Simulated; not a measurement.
# ZnMo: a trial structure relaxed, part 2 of 2

Aim: relax ZnMo from this start, NaTl (B32) type (Fd-3m, No. 227), and see where it ends.

DFT PBE, scalar-relativistic, plane waves, PAW. The steps go on from the part before.

## Step 4: Changing settings: occupations.method tetrahedron, width left out

The input, input.yaml:

```yaml
crystal:
  lattice:
    - [0.0, 3.1165983307, 3.1165983307]
    - [3.1165983307, 0.0, 3.1165983307]
    - [3.1165983307, 3.1165983307, 0.0]
  atoms:
    - { symbol: Zn, position: [0.5, 0.5, 0.5] }
    - { symbol: Zn, position: [0.75, 0.75, 0.75] }
    - { symbol: Mo, position: [0.0, 0.0, 0.0] }
    - { symbol: Mo, position: [0.25, 0.25, 0.25] }
basis:
  ecutwfc: 420
kpoints:
  mp_grid: { grid: [12, 12, 12] }
hamiltonian:
  xc: pbe
scf:
  occupations: { method: tetrahedron }
output:
  forces: true
  eigenvalues: true
  stress: true
```

The run is started by

```console
$ dft run input.yaml --threads 1 --pin off --max-ram 2560MiB --backend cpu --events-out ev --progress --plain --runs-dir out
```

The log of the run (excerpt; [...] marks lines left out):

```text
Warning: output.forces, output.stress, relax.cell or npt_langevin: where a Kohn–Sham band that disperses or a degenerate level is filled in part under the method tetrahedron, the forces or the stress that this run publishes need not agree with its energy (scf.occupations.method in the [...]
Warning: RAYON_NUM_THREADS=1 ignored (pool sized by the plan → 1); use --threads N
[...]
Pseudopotentials: kind: paw
Pseudopotential: Zn, paw, valence charge 12, recommended cutoff 420 eV (normal), Zn.paw
Pseudopotential: Mo, paw, valence charge 14, recommended cutoff 420 eV (normal), Mo.paw
Functional definition: PBE
[...]
Crystal: 4 atoms, lattice volume = 60.544 Å³
Basis set: ecut = 420 eV, 1243 PW (Γ), exchange–correlation on 60×60×60 points (8 copies of the dense FFT grid, shifted against one another)
Bands: 32, of which v1, the nominal top of the filled ones, is band 26 counted from 1 (25 counted from 0)
Symmetry: 48 space group operations
Space group: Fd-3m (ITA 227), of the structure as read, at distance tolerance 3.9e-5 Å
k-points: 72 of 1728
[...]
SCF iter   7: F=-16549.101428 eV  HF=-16549.101428 eV  |F-HF|=1.43e-8  |Δ(HF+E_count)|=   1.81e-7  Δρ=9.10e-6  dr2=3.18e-8  ethr=1.92e-10  ⟨swp⟩=6.1  Hψ=8648  notcnv=0
[...]
SCF converged after 7 iterations
Stability not checked: this state was not tested for a lower state beside it, because cold or Methfessel-Paxton smearing, or corrected tetrahedra, fill the levels in a way that the test cannot read (fill_not_monotonic; see scf.lower_state_search)
Free energy (F): -16549.101428 eV
[...]
E sigma→0 (E₀):  -16549.101428 eV
Entropy (-TS):   -0.000036 eV (-0.009 meV/atom)
Fermi energy:    15.951076 eV
[...]
--- Forces (eV/Å), atoms counted from 1 ---
  atom   1  Zn    -0.00000000     0.00000000     0.00000000
  atom   2  Zn    -0.00000000    -0.00000000    -0.00000000
  atom   3  Mo    -0.00000000    -0.00000000     0.00000000
  atom   4  Mo    -0.00000000    -0.00000000    -0.00000000
[...]
--- Stress (GPa, compression-positive) ---
        0.000827      -0.000000      -0.000000
       -0.000000       0.000827      -0.000000
        0.000000       0.000000       0.000827
  P = ⅓ Tr σ = 0.0008 GPa (0.008 kbar)
--- Band table (eV; the first three rows and the last of 72) ---
[...]
```

Run time: 6.6 s. Hardware: 1 thread of Arm Neoverse V2, shared host; peak memory 0.39 GiB.

```csv
run,ending,energy change,pressure (GPa),gap (eV),force (eV/Å),cycles,time
step 3,converged,0,0.0,0.00,0.00,-,39 s
variant,converged,+0.4 meV/atom (σ→0),0.0,0.00,0.00,7,6.6 s
```

Changing the smearing leaves the energy as it was (+0.4 meV/atom).

## Step 5: Results

This closing draws on all 2 parts. Changes of volume or cell count from the first structure of part 1.

Formation energies count from the elements, computed with the same settings in runs not shown here.

| quantity | value |
| --- | --- |
| cell (conventional) | a = 6.233 Å, b = 6.233 Å, c = 6.233 Å, α = 90.00°, β = 90.00°, γ = 90.00° |
| space group | Fd-3m (No. 227) |
| volume | 15.14 Å³/atom |
| gap on the mesh | none (metal) |
| formation energy from the elements | +0.251 eV/atom |

**Reading.** The space group stayed Fd-3m, and from the first guess the volume went from 15.48 to 15.14 Å³/atom. The formation energy of +0.25 eV/atom is positive, so the elements lie lower than this structure; another structure of the compound can lie lower.
